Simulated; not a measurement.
**SbAs (buckled honeycomb monolayer, one sheet): from bands to localised orbitals**

Where do the localised orbitals of SbAs (buckled honeycomb monolayer, one sheet) sit, how far are they spread, and how do the settings change that? Plan: PBE, anion s p, 6×6×1; PBE, anion s p, 12×12×1; PBE, anion p, 6×6×1; PBE, all s p, disentangled, 6×6×1; r2SCAN, anion s p, 6×6×1; r2SCAN, anion p, 6×6×1; PBE with spin-orbit coupling, anion s p, 6×6×1; PBE with spin-orbit coupling, all s p, disentangled, 6×6×1 (level, trial orbitals, Wannier mesh).

Program: an electronic-structure code. Level of theory: plane waves, PAW. These are calculated values, not measurements.

**1. The structure to begin with**

It takes space group P3m1 (No. 156, trigonal). The conventional cell has a = 3.838 Å, b = 3.838 Å, c = 26.623 Å, α = 90.00°, β = 90.00°, γ = 120.00°. As (site symmetry 3m) is surrounded by 3 Sb at 2.67 Å. Around Sb (site symmetry 3m) lie 3 As at 2.67 Å.

Structure file:

```cif
data_structure
_symmetry_space_group_name_H-M 'P3m1'
_symmetry_Int_Tables_number 156
_cell_length_a 3.8384
_cell_length_b 3.8384
_cell_length_c 26.6226
_cell_angle_alpha 90.000
_cell_angle_beta 90.000
_cell_angle_gamma 120.000
_cell_volume 339.70
loop_
_atom_site_label
_atom_site_type_symbol
_atom_site_symmetry_multiplicity
_atom_site_Wyckoff_symbol
_atom_site_fract_x
_atom_site_fract_y
_atom_site_fract_z
_atom_site_occupancy
As1 As 1 b 0.33333 0.66667 0.31786 1
Sb1 Sb 1 c 0.66667 0.33333 0.37371 1
```

The cell was relaxed beforehand with r2SCAN; those runs aren't shown. The cell holds one sheet and vacuum, and is periodic in the plane alone; ε, where given, is a mean over the whole height of the cell, so ε₂ and ε₁ − 1 scale inversely with that height and aren't the sheet's own values. Spin-orbit coupling, which matters for Sb, is in the runs so named alone.

**2. PBE, anion s p, 6×6×1**

input.yaml reads:

```yaml
crystal:
  lattice:
    - [3.8384354829, 0.0, 0.0]
    - [-1.9192177414, 3.324182639, 0.0]
    - [0.0, 0.0, 26.622587384]
  atoms:
    - { symbol: As, position: [0.3333333333, 0.6666666667, 0.3178561302] }
    - { symbol: Sb, position: [0.6666666667, 0.3333333333, 0.3737105243] }
  periodic: [true, true, false]
kpoints:
  mp_grid: { grid: [6, 6, 1] }
  band_path:
    path:
      - [0, 0, 0]
      - [0.5, 0, 0]
      - [0.3333333333333, 0.3333333333333, 0]
      - [0, 0, 0]
    npoints: 10
hamiltonian:
  xc: pbe
scf:
  occupations: { method: fixed }
  n_extra_bands: 6
output:
  forces: false
  stress: false
  eigenvalues: true
  wannier:
    kmesh: [6, 6, 1]
    projections: [{ species: As, l: s, shell: 4 }, { species: As, l: p, shell: 4 }]
    minimise: true
    write_hr: true
    conv_tol: 1.0e-08
    max_iter: 3000
  write_density: true
  write_potential: true
  elf: true
  volumetric_format: npy
```

Output:

```text
scf.n_extra_bands = 6 over 15 filled bands (N_el = 30.0): the run solves 21 bands
Engine: dft, x86_64-unknown-linux-gnu
Pseudopotentials: kind: paw
Pseudopotential: As, paw, valence charge 15, recommended cutoff 420 eV (normal), As.paw
Pseudopotential: Sb, paw, valence charge 15, recommended cutoff 420 eV (normal), Sb.paw
Functional definition: PBE
  parameter kappa = 0.804
  parameter beta = 0.06672455060314922
  exchange = pbe_x(kappa = kappa, mu = beta*pi^2/3)
  correlation = pbe_c(beta = beta)
Crystal: 2 atoms, lattice volume = 339.695 Å³
Basis set: ecut = 420 eV, 6617 PW (Γ)
Bands: 21, of which v1, the nominal top of the filled ones, is band 15 counted from 1 (14 counted from 0)
Symmetry: 6 space group operations
Space group: P3m1 (ITA 156), of the structure as read, at distance tolerance 7.0e-5 Å
k-points: 7 of 36 (time reversal used)
Non-local potential: As, projectors of the file, l = 0: 2, l = 1: 2, l = 2: 3, l = 3: 1
Non-local potential: Sb, projectors of the file, l = 0: 2, l = 1: 2, l = 2: 2, l = 3: 2
PAW form: soft (Blöchl's): semilocal exchange-correlation on the pseudo side does not see the compensation charge
PAW one-centre angular grid: As, 590 points (default); XC on 64 Gauss nodes
PAW one-centre angular grid: Sb, 590 points (default); XC on 64 Gauss nodes
Initial density: superposition of atomic densities (neutral atoms: chi_scale 0, normalization atom), corrected by the library's trained network
Initial wavefunctions: pseudopotential atomic-orbital guess
Functional: x = pbe(κ = 0.804, μ = 0.2195149727645171), c = pbe(β = 0.06672455060314922)
SCF iter   1: F=—  HF=-11340.516255 eV  |F-HF|=—  |Δ(HF+E_count)|=         —  Δρ=1.14e-3  dr2=4.74e-2  ethr=1.77e-3  ⟨swp⟩=7.4  Hψ=713  notcnv=0  defer=26
preconditioner: auto → none  [insulator: Δε(μ)=1.526 eV  Ē_g=9.657 eV  n_scr=14 (ndim 8)  ℏωp=6.4 eV  f_vac=0.786  ε∞_Penn≈1.4]
SCF iter   2: F=—  HF=-11340.561667 eV  |F-HF|=—  |Δ(HF+E_count)|=   4.54e-2  Δρ=3.28e-3  dr2=4.42e-1  ethr=1.58e-4  ⟨swp⟩=5.0  Hψ=380  notcnv=0  defer=27
SCF iter   3: F=—  HF=-11340.511019 eV  |F-HF|=—  |Δ(HF+E_count)|=   5.06e-2  Δρ=3.06e-4  dr2=6.59e-4  ethr=1.58e-4  ⟨swp⟩=4.7  Hψ=264  notcnv=0  defer=27
SCF iter   4: F=—  HF=-11340.511510 eV  |F-HF|=—  |Δ(HF+E_count)|=   4.91e-4  Δρ=7.99e-5  dr2=2.40e-5  ethr=2.20e-6  ⟨swp⟩=3.3  Hψ=255  notcnv=0  defer=27
SCF iter   5: F=—  HF=-11340.511781 eV  |F-HF|=—  |Δ(HF+E_count)|=   2.70e-4  Δρ=2.24e-5  dr2=1.53e-6  ethr=8.01e-8  ⟨swp⟩=3.1  Hψ=297  notcnv=0  defer=27
SCF iter   6: F=—  HF=-11340.511784 eV  |F-HF|=—  |Δ(HF+E_count)|=   3.42e-6  Δρ=8.49e-6  dr2=1.87e-7  ethr=5.08e-9  ⟨swp⟩=3.0  Hψ=270  notcnv=0  defer=27
SCF iter   7: F=-11340.511784 eV  HF=-11340.511784 eV  |F-HF|=2.34e-8  |Δ(HF+E_count)|=   4.62e-7  Δρ=2.21e-6  dr2=1.32e-8  ethr=3.33e-10  ⟨swp⟩=20.0  Hψ=1154  notcnv=0
SCF 1 converged in 7 iterations: F = -11340.511784 eV  dr2 = 1.32e-8
NSCF: frozen V_eff on 31 k-points, pencils in batches of 32, up to order 96
NSCF: frozen V_eff on 10 k-points, pencils in batches of 32, up to order 84
the Wannier pass solved 10 of the 36 points of its mesh, and has the states at the others by symmetry: states obtained by the crystal's operations at points that were solved too leave a residual of 9.76e-14 eV (read by the count's bands and the next), within 8.33e-6 eV
WARN: The output density's exchange-correlation potential varies sharply where the density is thin. Do not read a vacuum level from v_tot or v_xc, or from such a field of the output density. On a cell that repeats whose density bears no net charge and no dipole along the vacuum's axis use v_es (v_loc + v_h of the components); under efield.dipole_correction with no amplitude use v_es + v_field, which holds any external_charges[].barrier, or the levels of the report's work_function block, which leave it out; under a non-zero efield.amplitude the vacuum is tilted and has no level; on a cell that repeats and bears such a dipole with no correction it is tilted too, and efield.dipole_correction with no amplitude gives each side of its ramp a level where efield: is served; in a cell that repeats whose density bears a net charge (total_charge, or a fill off its count) it is curved and has none; of a slab under crystal.periodic whose density bears no net charge use v_es, which has a level on each side, short of where the two are joined; of another it falls or rises all the way out and has none; of a slab beside external_charges read slab_vacuum_level instead, which it has where they leave it neutral. The grid or the basis barely resolves most such structure, and the values can differ between equally converged runs; as a rule a tighter scf.convergence.dr2_threshold does not remove it. Where the density itself ripples (under the LDA too) a higher basis.ecutwfc lessens it. The files hold the spikes' plane waves up to the density's cutoff. Files: v_tot_of_output_density and the like, and their columns of v_z.tsv (output.write_potential); v_xc_of_output_density and the like, and their columns of v_comp_z.tsv (output.write_potential_components). Measured: with its Gaussian average of σ = 0.25 Å subtracted twice, the exchange-correlation potential is over 0.1 eV at 2362 of the grid points where the equally averaged density (valence and model cores) is under 1e-3 e/Å³, and 1.40 eV at the most among them, at an averaged density of 7.4e-5 e/Å³. The input density's (outcome.potential() and, of a run that writes arrays, v_tot and v_xc) is over 0.1 eV, so measured, at 2356 points of its own thin density, 1.41 eV at the most. See output.write_potential in the manual, Limitations
SCF converged after 7 iterations
Free energy (F): -11340.511784 eV
Harris-Foulkes:  -11340.511784 eV  (|F-HF|=2.34e-8)
Internal energy: -11340.511784 eV  (E = F + TS)
E sigma→0 (E₀):  -11340.511784 eV
Fermi energy:    -5.192793 eV
--- Per-component energies (eV) ---
  E_band       = -836.382127
  E_kinetic    = 309.021718
  E_local      = -39373.382687  (includes V_loc(G=0)·N_el)
  E_nonlocal   = -308.454814
  E_hartree    = 19486.197103
  E_xc         = -216.997235
  E_vxc        = -174.415581  (∫ρ·V_xc dr)
  E_paw        = -6409.992263  (= ΣΔE_a)
  E_vpaw       = -261.537732  (= ΣTr[D̂ρ^β])
  E_aug_tail   = 0.000007  (compensation charges beyond the density's cutoff)
  E_ewald      = 15173.096389
  E_smearing   = -0.000000  (= −TS)
  E_closure    = -0.000000  (closes the sum)
  Σ components = -11340.511784   (vs F -11340.511784, Δ=0.00e0)
--- Band table (eV; the first three rows and the last of 7) ---
  k-point 0: bands = ["-40.1133", "-40.1133", "-40.0892", "-40.0892", "-40.0780", "-33.6118", "-33.6118", "-33.5386", "-33.5386", "-33.5202", "-17.6215", "-11.8117", "-5.6763", "-5.1928", "-5.1928", "-3.3739", "-1.7956 (-1.7956°)", "-1.7956 (-1.7956°)", "-0.6232 (-0.6285°)", "-0.1682", "0.5129"]
  k-point 1: bands = ["-40.1132", "-40.1127", "-40.0893", "-40.0892", "-40.0777", "-33.6126", "-33.6072", "-33.5412", "-33.5392", "-33.5177", "-17.2957", "-11.8081", "-7.1490", "-5.7759", "-5.5568", "-3.0233", "-1.4495 (-1.4495°)", "-1.2667 (-1.2667°)", "-0.1998 (-0.2059°)", "0.1945", "0.8805"]
  k-point 2: bands = ["-40.1130", "-40.1115", "-40.0895", "-40.0892", "-40.0771", "-33.6146", "-33.5981", "-33.5464", "-33.5404", "-33.5124", "-16.3917", "-12.4099", "-8.4577", "-6.5693", "-5.8778", "-3.6548", "-1.6069", "-0.9376", "0.6638 (0.6622°)", "1.0075", "1.7036"]
  k-point 6: bands = ["-40.1118", "-40.1117", "-40.0896", "-40.0892", "-40.0766", "-33.6067", "-33.6004", "-33.5467", "-33.5446", "-33.5090", "-15.0389", "-13.6323", "-9.1114", "-7.1740", "-6.8101", "-3.3669", "-1.3105", "-0.6105", "2.2600", "2.8109", "3.0925"]
  ° read free of the cell's end (the report's vacuum.weakly_bound_levels)
Wannier search: line search 1 of at most 3000: gauge-dependent spread (as the search counts it) 3.7299769 Å², largest recent change 1.2e0 Å² and fall left 2.6e-2 Å² against conv_tol 1.0e-8 Å², 0 stops escaped
```

Run time: 27 s. Hardware: 1 × NVIDIA H100 80GB HBM3 with 2 threads of AMD EPYC 7R13 (Zen 3), shared host; peak host memory 1.2 GiB.

wannier.win names the bands that the functions span: 11, 13-15 (counted from 1; 15 are filled).

The head of wannier.spreads.toml:

```toml
omega_i_ang2 = 14.690608641575665
omega_d_ang2 = 0.3211925351362394
omega_od_ang2 = 1.0978866415870896
omega_total_ang2 = 16.109687818298994
least_projectability = 0.32102871139959793
b_vectors_match_mmn = true
n_iter = 25
converged = true
rejected_fitted_steps = 0
```

The functions (centres in Å, on-site energies from the top of the filled bands):

```csv
n,x,y,z,spread (Å²),on-site (eV),nearest atoms,distance (Å)
1,0.000,2.216,8.676,4.249,-8.387,As1,0.21
2,-0.969,1.657,9.312,3.954,-2.706,Sb2,1.27
3,0.969,1.657,9.312,3.954,-2.706,Sb2,1.27
4,0.000,3.335,9.312,3.954,-2.706,Sb2,1.27
```

The largest hoppings ⟨m, 0|H|n, R⟩, one of each Hermitian pair (signs follow the phases of the functions):

```csv
m,n,R,distance (Å),t (eV)
1,2,0 0 0,1.29,-2.485
1,4,0 0 0,1.29,-2.485
1,3,0 0 0,1.29,-2.485
2,4,0 0 0,1.94,-0.653
2,3,0 0 0,1.94,-0.653
3,4,0 0 0,1.94,-0.653
4,1,1 1 0,2.99,-0.348
1,3,0 1 0,2.99,-0.348
4,1,0 1 0,2.99,-0.348
1,2,1 0 0,2.99,-0.348
3,1,1 0 0,2.99,-0.348
1,2,1 1 0,2.99,-0.348
3,3,1 0 0,3.84,0.289
2,2,1 1 0,3.84,0.289
```

Interpolated bands at the corners of the path, eV from the top of the filled bands:

```csv
point,e1,e2,e3,e4
Γ,-12.43,-0.48,0.00,0.00
M,-10.38,-3.13,-1.68,-1.41
K,-9.85,-3.92,-1.98,-1.62
Γ,-12.43,-0.48,0.00,0.00
```

Along the path each interpolated band stays within 0.03, 0.14, 0.12, 0.03 eV of the nearest computed level, from the lowest band up.

Density in a lattice plane of the grid's cell (edges 3.84 and 26.62 Å, at 0.333 of the third edge), which holds Sb.

Ten even steps from ' ' (0.00 e/Å³) to '@' (2.58 e/Å³):
```
            
            
            
            
            
            
            
            
            
            
            
      ::##::
..  ..::@@::
            
            
            
            
            
            
            
```
Columns run along the first of these edges and rows up along the second, over one cell in 6 and 20 even steps from the bottom left corner. Atoms in the plane (fractional): Sb at (0.67, 0.37).

ELF in the same plane.

Values, 12 rows by 6 columns:
```
0.00 0.00 0.00 0.00 0.00 0.00
0.00 0.00 0.00 0.00 0.00 0.00
0.00 0.00 0.00 0.00 0.00 0.00
0.00 0.00 0.00 0.00 0.00 0.00
0.00 0.00 0.00 0.00 0.00 0.00
0.01 0.00 0.01 0.04 0.09 0.04
0.53 0.05 0.52 0.76 0.66 0.76
0.59 0.52 0.58 0.41 0.28 0.40
0.15 0.33 0.16 0.02 0.00 0.02
0.00 0.00 0.00 0.00 0.00 0.00
0.00 0.00 0.00 0.00 0.00 0.00
0.00 0.00 0.00 0.00 0.00 0.00
```
Columns run along the first of these edges and rows up along the second, over one cell in 6 and 12 even steps from the bottom left corner. Atoms in the plane (fractional): Sb at (0.67, 0.37).

Both are smooth fields of the valence electrons: close to the nuclei they are not physical.

Maxima of ELF outside the ion cores: 0.89 beside As, off the lines to its neighbours, 1.3 Å from As; 0.88 beside Sb, off the lines to its neighbours, 1.6 Å from Sb; 0.74 on the As–Sb line, 1.2 Å from As.

**3. PBE, anion s p, 12×12×1**

Edit input.yaml of step 2 so:

```diff
@@ -28,3 +28,3 @@
   wannier:
-    kmesh: [6, 6, 1]
+    kmesh: [12, 12, 1]
     projections: [{ species: As, l: s, shell: 4 }, { species: As, l: p, shell: 4 }]
@@ -34,5 +34 @@
     max_iter: 3000
-  write_density: true
-  write_potential: true
-  elf: true
-  volumetric_format: npy
```

Output:

```text
scf.n_extra_bands = 6 over 15 filled bands (N_el = 30.0): the run solves 21 bands
[... 9 set-up lines as earlier in the session ...]
Crystal: 2 atoms, lattice volume = 339.695 Å³
Basis set: ecut = 420 eV, 6617 PW (Γ)
Bands: 21, of which v1, the nominal top of the filled ones, is band 15 counted from 1 (14 counted from 0)
[... 2 set-up lines as earlier in the session ...]
k-points: 7 of 36 (time reversal used)
[... 8 set-up lines as earlier in the session ...]
SCF iter   1: F=—  HF=-11340.516255 eV  |F-HF|=—  |Δ(HF+E_count)|=         —  Δρ=1.14e-3  dr2=4.74e-2  ethr=1.77e-3  ⟨swp⟩=7.4  Hψ=713  notcnv=0  defer=26
preconditioner: auto → none  [insulator: Δε(μ)=1.526 eV  Ē_g=9.657 eV  n_scr=14 (ndim 8)  ℏωp=6.4 eV  f_vac=0.786  ε∞_Penn≈1.4]
SCF iter   2: F=—  HF=-11340.561667 eV  |F-HF|=—  |Δ(HF+E_count)|=   4.54e-2  Δρ=3.28e-3  dr2=4.42e-1  ethr=1.58e-4  ⟨swp⟩=5.0  Hψ=380  notcnv=0  defer=27
SCF iter   3: F=—  HF=-11340.511019 eV  |F-HF|=—  |Δ(HF+E_count)|=   5.06e-2  Δρ=3.06e-4  dr2=6.59e-4  ethr=1.58e-4  ⟨swp⟩=4.7  Hψ=264  notcnv=0  defer=27
SCF iter   4: F=—  HF=-11340.511510 eV  |F-HF|=—  |Δ(HF+E_count)|=   4.91e-4  Δρ=7.99e-5  dr2=2.40e-5  ethr=2.20e-6  ⟨swp⟩=3.3  Hψ=255  notcnv=0  defer=27
SCF iter   5: F=—  HF=-11340.511781 eV  |F-HF|=—  |Δ(HF+E_count)|=   2.70e-4  Δρ=2.24e-5  dr2=1.53e-6  ethr=8.01e-8  ⟨swp⟩=3.1  Hψ=297  notcnv=0  defer=27
SCF iter   6: F=—  HF=-11340.511784 eV  |F-HF|=—  |Δ(HF+E_count)|=   3.42e-6  Δρ=8.49e-6  dr2=1.87e-7  ethr=5.08e-9  ⟨swp⟩=3.0  Hψ=270  notcnv=0  defer=27
SCF iter   7: F=-11340.511784 eV  HF=-11340.511784 eV  |F-HF|=2.34e-8  |Δ(HF+E_count)|=   4.62e-7  Δρ=2.21e-6  dr2=1.32e-8  ethr=3.33e-10  ⟨swp⟩=20.0  Hψ=1154  notcnv=0
SCF 1 converged in 7 iterations: F = -11340.511784 eV  dr2 = 1.32e-8
NSCF: frozen V_eff on 31 k-points, pencils in batches of 32, up to order 96
NSCF: frozen V_eff on 21 k-points, pencils in batches of 32, up to order 84
the Wannier pass solved 21 of the 144 points of its mesh, and has the states at the others by symmetry: states obtained by the crystal's operations at points that were solved too leave a residual of 1.25e-13 eV (read by the count's bands and the next), within 5.56e-6 eV
SCF converged after 7 iterations
Free energy (F): -11340.511784 eV
Harris-Foulkes:  -11340.511784 eV  (|F-HF|=2.34e-8)
Internal energy: -11340.511784 eV  (E = F + TS)
E sigma→0 (E₀):  -11340.511784 eV
Fermi energy:    -5.192793 eV
--- Per-component energies (eV) ---
  E_band       = -836.382127
  E_kinetic    = 309.021718
  E_local      = -39373.382687  (includes V_loc(G=0)·N_el)
  E_nonlocal   = -308.454814
  E_hartree    = 19486.197103
  E_xc         = -216.997235
  E_vxc        = -174.415581  (∫ρ·V_xc dr)
  E_paw        = -6409.992263  (= ΣΔE_a)
  E_vpaw       = -261.537732  (= ΣTr[D̂ρ^β])
  E_aug_tail   = 0.000007  (compensation charges beyond the density's cutoff)
  E_ewald      = 15173.096389
  E_smearing   = -0.000000  (= −TS)
  E_closure    = -0.000000  (closes the sum)
  Σ components = -11340.511784   (vs F -11340.511784, Δ=0.00e0)
--- Band table (eV; the first three rows and the last of 7) ---
  k-point 0: bands = ["-40.1133", "-40.1133", "-40.0892", "-40.0892", "-40.0780", "-33.6118", "-33.6118", "-33.5386", "-33.5386", "-33.5202", "-17.6215", "-11.8117", "-5.6763", "-5.1928", "-5.1928", "-3.3739", "-1.7956 (-1.7956°)", "-1.7956 (-1.7956°)", "-0.6232 (-0.6285°)", "-0.1682", "0.5129"]
  k-point 1: bands = ["-40.1132", "-40.1127", "-40.0893", "-40.0892", "-40.0777", "-33.6126", "-33.6072", "-33.5412", "-33.5392", "-33.5177", "-17.2957", "-11.8081", "-7.1490", "-5.7759", "-5.5568", "-3.0233", "-1.4495 (-1.4495°)", "-1.2667 (-1.2667°)", "-0.1998 (-0.2059°)", "0.1945", "0.8805"]
  k-point 2: bands = ["-40.1130", "-40.1115", "-40.0895", "-40.0892", "-40.0771", "-33.6146", "-33.5981", "-33.5464", "-33.5404", "-33.5124", "-16.3917", "-12.4099", "-8.4577", "-6.5693", "-5.8778", "-3.6548", "-1.6069", "-0.9376", "0.6638 (0.6622°)", "1.0075", "1.7036"]
  k-point 6: bands = ["-40.1118", "-40.1117", "-40.0896", "-40.0892", "-40.0766", "-33.6067", "-33.6004", "-33.5467", "-33.5446", "-33.5090", "-15.0389", "-13.6323", "-9.1114", "-7.1740", "-6.8101", "-3.3669", "-1.3105", "-0.6105", "2.2600", "2.8109", "3.0925"]
  ° read free of the cell's end (the report's vacuum.weakly_bound_levels)
Wannier search: line search 1 of at most 3000: gauge-dependent spread (as the search counts it) 4.0215952 Å², largest recent change 1.8e0 Å² and fall left 1.6e-2 Å² against conv_tol 1.0e-8 Å², 0 stops escaped
```

It took 36 s on 1 × NVIDIA H100 80GB HBM3 with 2 threads of AMD EPYC 7R13 (Zen 3), shared host; peak host memory 1.2 GiB.

wannier.win names the bands that the functions span: 11, 13-15 (counted from 1; 15 are filled).

The head of wannier.spreads.toml:

```toml
omega_i_ang2 = 16.399859806359245
omega_d_ang2 = 0.31794316420426105
omega_od_ang2 = 1.0067527726013326
omega_total_ang2 = 17.72455574316484
least_projectability = 0.3208935886109586
b_vectors_match_mmn = true
n_iter = 24
converged = true
rejected_fitted_steps = 0
```

The functions (centres in Å, on-site energies from the top of the filled bands):

```csv
n,x,y,z,spread (Å²),on-site (eV),nearest atoms,distance (Å)
1,0.000,2.216,8.688,4.507,-8.637,As1,0.23
2,0.973,1.654,9.309,4.406,-2.626,Sb2,1.27
3,-0.973,1.654,9.309,4.406,-2.626,Sb2,1.27
4,0.000,3.340,9.309,4.406,-2.626,Sb2,1.27
```

Along the path each interpolated band stays within 0.00, 0.01, 0.02, 0.00 eV of the nearest computed level, from the lowest band up.

**4. PBE, anion p, 6×6×1**

Edit input.yaml of step 3 so:

```diff
@@ -28,4 +28,4 @@
   wannier:
-    kmesh: [12, 12, 1]
-    projections: [{ species: As, l: s, shell: 4 }, { species: As, l: p, shell: 4 }]
+    kmesh: [6, 6, 1]
+    projections: [{ species: As, l: p, shell: 4 }]
     minimise: true
```

Output, shortened:

```text
scf.n_extra_bands = 6 over 15 filled bands (N_el = 30.0): the run solves 21 bands
[...]
[... 4 set-up lines as earlier in the session ...]
[...]
Crystal: 2 atoms, lattice volume = 339.695 Å³
Basis set: ecut = 420 eV, 6617 PW (Γ)
[...]
SCF converged after 7 iterations
Free energy (F): -11340.511784 eV
[...]
E sigma→0 (E₀):  -11340.511784 eV
Fermi energy:    -5.192793 eV
[...]
--- Band table (eV; the first three rows and the last of 7) ---
[... band rows left out ...]
[...]
  ° read free of the cell's end (the report's vacuum.weakly_bound_levels)
Wannier search: line search 1 of at most 3000: gauge-dependent spread (as the search counts it) 1.5341146 Å², largest recent change 2.4e-1 Å² and fall left 9.9e-3 Å² against conv_tol 1.0e-8 Å², 0 stops escaped
```

It took 37 s on 1 × NVIDIA H100 80GB HBM3 with 2 threads of AMD EPYC 7R13 (Zen 3), shared host; peak host memory 1.2 GiB.

wannier.win names the bands that the functions span: combinations of 13-16 (counted from 1; 15 are filled). Combinations are drawn from entangled bands, so such a model needn't follow any one band.

The head of wannier.spreads.toml:

```toml
omega_i_ang2 = 13.171172108567944
omega_d_ang2 = 0.05508036432941943
omega_od_ang2 = 0.5863156446733133
omega_total_ang2 = 13.812568117570677
least_projectability = 0.3744417022462404
b_vectors_match_mmn = true
n_iter = 21
converged = true
rejected_fitted_steps = 0
```

The functions (centres in Å, on-site energies from the top of the filled bands):

```csv
n,x,y,z,spread (Å²),on-site (eV),nearest atoms,distance (Å)
1,0.663,1.833,9.082,4.604,-1.701,As1,0.99
2,-0.663,1.833,9.082,4.604,-1.701,As1,0.99
3,0.000,2.982,9.082,4.604,-1.701,As1,0.99
```

The largest hoppings ⟨m, 0|H|n, R⟩, one of each Hermitian pair (signs follow the phases of the functions):

```csv
m,n,R,distance (Å),t (eV)
1,1,0 1 0,3.84,0.376
2,2,1 0 0,3.84,0.376
3,3,0 1 0,3.84,0.376
2,2,1 1 0,3.84,0.376
3,3,1 1 0,3.84,0.376
1,1,1 0 0,3.84,0.376
3,1,0 1 0,2.51,0.357
3,2,1 1 0,2.51,-0.357
1,2,1 0 0,2.51,-0.357
2,3,1 1 0,5.16,0.222
2,1,1 0 0,5.16,0.222
1,3,0 1 0,5.16,-0.222
2,3,0 0 0,1.33,-0.204
1,2,0 0 0,1.33,-0.204
```

Interpolated bands at the corners of the path, eV from the top of the filled bands:

```csv
point,e1,e2,e3
Γ,-0.20,0.00,0.00
M,-3.08,-1.68,-1.03
K,-3.78,-1.98,-1.62
Γ,-0.20,0.00,0.00
```

Along the path each interpolated band stays within 0.32, 0.17, 0.38 eV of the nearest computed level, from the lowest band up.

[end of part 1 of 3]
